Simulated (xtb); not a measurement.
# C4H10PSi (SMILES P[SiH]1C[CH]CC1) at GFN1-xTB

What is the vertical doublet–quartet gap of C4H10PSi at GFN1-xTB? 

The results are computed with xtb 6.7.1.

13 further runs of the same task are left out: 13 set aside as unsound or not needed.

## (1) Starting point

C4H10PSi has 16 atoms, charge 0, and is taken as a doublet. As SMILES, `P[SiH]1C[CH]CC1`. Geometry: relaxed at GFN2-xTB. This is one conformer, not always the lowest.

Bond lengths: P1–Si2 2.247 Å, Si2–C3 1.951 Å, C3–C4 1.465 Å, C4–C5 1.482 Å, Si2–C6 1.913 Å, C5–C6 1.548 Å, P1–H7 1.383 Å, P1–H8 1.384 Å, Si2–H9 1.471 Å, C3–H10 1.087 Å, C3–H11 1.093 Å, C4–H12 1.076 Å, C5–H13 1.090 Å, C5–H14 1.096 Å, C6–H15 1.091 Å, C6–H16 1.088 Å. Some angles: P1–Si2–C3 116.6°, P1–Si2–C6 110.2°, C3–Si2–C6 93.2°, Si2–C3–C4 101.8°, C3–C4–C5 114.0°, C4–C5–C6 107.8°, Si2–C6–C5 104.8°, P1–Si2–H9 109.5°, C3–Si2–H9 112.9°, C6–Si2–H9 113.7°.

## (2) Energy and forces at GFN1-xTB

The input, .CHRG:

```
0
```

The input, .UHF:

```
1
```

The input, geom.xyz:

```xyz
16

P     -1.20389000    -2.44624000     0.83243000
Si    -0.09742000    -0.50252000     1.04734000
C      1.41925000    -0.22315000    -0.14786000
C      0.82405000     0.60588000    -1.19841000
C     -0.12763000     1.62577000    -0.69666000
C     -1.11033000     0.92241000     0.27108000
H     -0.12830000    -3.23501000     1.19647000
H     -0.92819000    -2.59528000    -0.51612000
H      0.24199000    -0.28328000     2.46212000
H      1.89535000    -1.12170000    -0.53281000
H      2.16410000     0.33180000     0.42836000
H      0.76693000     0.25744000    -2.21438000
H     -0.65640000     2.12779000    -1.50751000
H      0.41376000     2.38767000    -0.12389000
H     -1.95429000     0.52209000    -0.29351000
H     -1.51898000     1.62634000     0.99336000
```

The run is started by

```bash
xtb --gfn 1 --grad -P 1 -- geom.xyz > out.txt
```

Log (excerpt; [...] marks lines left out):

```text
* xtb version 6.7.1
[...]
          :  # basis functions                  56          :
[...]
          :  # electrons                        35          :
[...]
          :  Hamiltonian                  GFN1-xTB          :
[...]
          :  net charge                          0          :
          :  unpaired electrons                  1          :
[...]
   *** convergence criteria satisfied after 10 iterations ***
[...]
         ::                     SUMMARY                     ::
         :::::::::::::::::::::::::::::::::::::::::::::::::::::
         :: total energy             -18.260102147858 Eh    ::
         :: gradient norm              0.034072561886 Eh/a0 ::
         :: HOMO-LUMO gap              3.152833925478 eV    ::
         ::.................................................::
         :: SCC energy               -18.473361301245 Eh    ::
         :: -> electrostatic           0.002876323737 Eh    ::
         :: repulsion energy           0.220751406442 Eh    ::
         :: dispersion energy         -0.007492253055 Eh    ::
         :: halogen bond corr.         0.000000000000 Eh    ::
         :: add. restraining           0.000000000000 Eh    ::
         :: total charge               0.000000000000 e     ::
         :::::::::::::::::::::::::::::::::::::::::::::::::::::
[...]
        18        1.0000           -0.3137863              -8.5386 (HOMO)
        19                         -0.1979218              -5.3857 (LUMO)
[...]
     #   Z sym  total        # sym  WBO       # sym  WBO       # sym  WBO
 ---------------------------------------------------------------------------
     1  15 P    3.154 --     2 Si   1.153     7 H    0.934     8 H    0.933
     2  14 Si   4.457 --     1 P    1.153     6 C    1.008     9 H    0.914
                             3 C    0.900     4 C    0.137
     3   6 C    3.973 --     4 C    1.111    10 H    0.952    11 H    0.908
                             2 Si   0.900
     4   6 C    3.417 --     3 C    1.111     5 C    1.052    12 H    0.981
                             2 Si   0.137
     5   6 C    3.998 --     4 C    1.052    13 H    0.978    14 H    0.960
                             6 C    0.940
     6   6 C    3.955 --     2 Si   1.008    16 H    0.947     5 C    0.940
                            15 H    0.939
     7   1 H    1.003 --     1 P    0.934
     8   1 H    1.003 --     1 P    0.933
[...]
          | TOTAL ENERGY              -18.260102147858 Eh   |
          | GRADIENT NORM               0.034072561886 Eh/α |
          | HOMO-LUMO GAP               3.152833925478 eV   |
           -------------------------------------------------
[...]
```

Standard error:

```text
normal termination of xtb
```

Wall time 0.034 s (1 thread of Intel Xeon 6975P-C (Granite Rapids), shared host).

## (3) The quartet at the same level

The input, coord:

```
$coord angs
    -1.2038900    -2.4462400     0.8324300  P
    -0.0974200    -0.5025200     1.0473400  Si
     1.4192500    -0.2231500    -0.1478600  C
     0.8240500     0.6058800    -1.1984100  C
    -0.1276300     1.6257700    -0.6966600  C
    -1.1103300     0.9224100     0.2710800  C
    -0.1283000    -3.2350100     1.1964700  H
    -0.9281900    -2.5952800    -0.5161200  H
     0.2419900    -0.2832800     2.4621200  H
     1.8953500    -1.1217000    -0.5328100  H
     2.1641000     0.3318000     0.4283600  H
     0.7669300     0.2574400    -2.2143800  H
    -0.6564000     2.1277900    -1.5075100  H
     0.4137600     2.3876700    -0.1238900  H
    -1.9542900     0.5220900    -0.2935100  H
    -1.5189800     1.6263400     0.9933600  H
$end
```

The run is started by

```bash
xtb coord --gfn 1 --grad --json --chrg 0 --uhf 3 > coord.out 2> xtb.err
```

Log (excerpt; [...] marks lines left out):

```text
* xtb version 6.7.1
[...]
          :  # basis functions                  56          :
[...]
          :  # electrons                        35          :
[...]
          :  Hamiltonian                  GFN1-xTB          :
[...]
          :  net charge                          0          :
          :  unpaired electrons                  3          :
[...]
   *** convergence criteria satisfied after 18 iterations ***
[...]
         ::                     SUMMARY                     ::
         :::::::::::::::::::::::::::::::::::::::::::::::::::::
         :: total energy             -18.056294392543 Eh    ::
         :: gradient norm              0.081298265823 Eh/a0 ::
         :: HOMO-LUMO gap              0.128145802725 eV    ::
         ::.................................................::
         :: SCC energy               -18.269553545930 Eh    ::
         :: -> electrostatic           0.002014277597 Eh    ::
         :: repulsion energy           0.220751406442 Eh    ::
         :: dispersion energy         -0.007492253055 Eh    ::
         :: halogen bond corr.         0.000000000000 Eh    ::
         :: add. restraining           0.000000000000 Eh    ::
         :: total charge              -0.000000000003 e     ::
         :::::::::::::::::::::::::::::::::::::::::::::::::::::
[...]
        19        0.9226           -0.1923838              -5.2350 (HOMO)
        20        0.0774           -0.1876745              -5.1069 (LUMO)
[...]
          | TOTAL ENERGY              -18.056294392543 Eh   |
          | GRADIENT NORM               0.081298265823 Eh/α |
          | HOMO-LUMO GAP               0.128145802725 eV   |
           -------------------------------------------------
[...]
```

Standard error:

```text
normal termination of xtb
```

Wall time 0.038 s (1 thread of Intel Xeon 6975P-C (Granite Rapids), shared host).

## (4) What came out

At GFN1-xTB:

```
                                        quantity          value
                           doublet: total energy   -18.26010 Eh
                          doublet: dipole moment         0.67 D
            doublet: HOMO energy (partly filled)       -8.54 eV
                            doublet: LUMO energy       -5.39 eV
                      doublet: dispersion energy  -19.67 kJ/mol
               doublet: largest force on an atom     0.853 eV/Å
                           quartet: total energy   -18.05629 Eh
                          quartet: dipole moment         0.95 D
            quartet: HOMO energy (partly filled)       -5.24 eV
                            quartet: LUMO energy       -5.11 eV
                      quartet: dispersion energy  -19.67 kJ/mol
               quartet: largest force on an atom     2.632 eV/Å
vertical energy of the quartet above the doublet       5.546 eV
```

In words: The method runs without spin polarisation, so open shells lack the exchange term that lowers high spin: such gaps come out too high and can have the wrong sign. The largest force (doublet) is 0.85 eV/Å: the shape isn't a stationary point for this species at this level. At this shape the quartet lies 5.55 eV (535 kJ/mol) above the doublet.
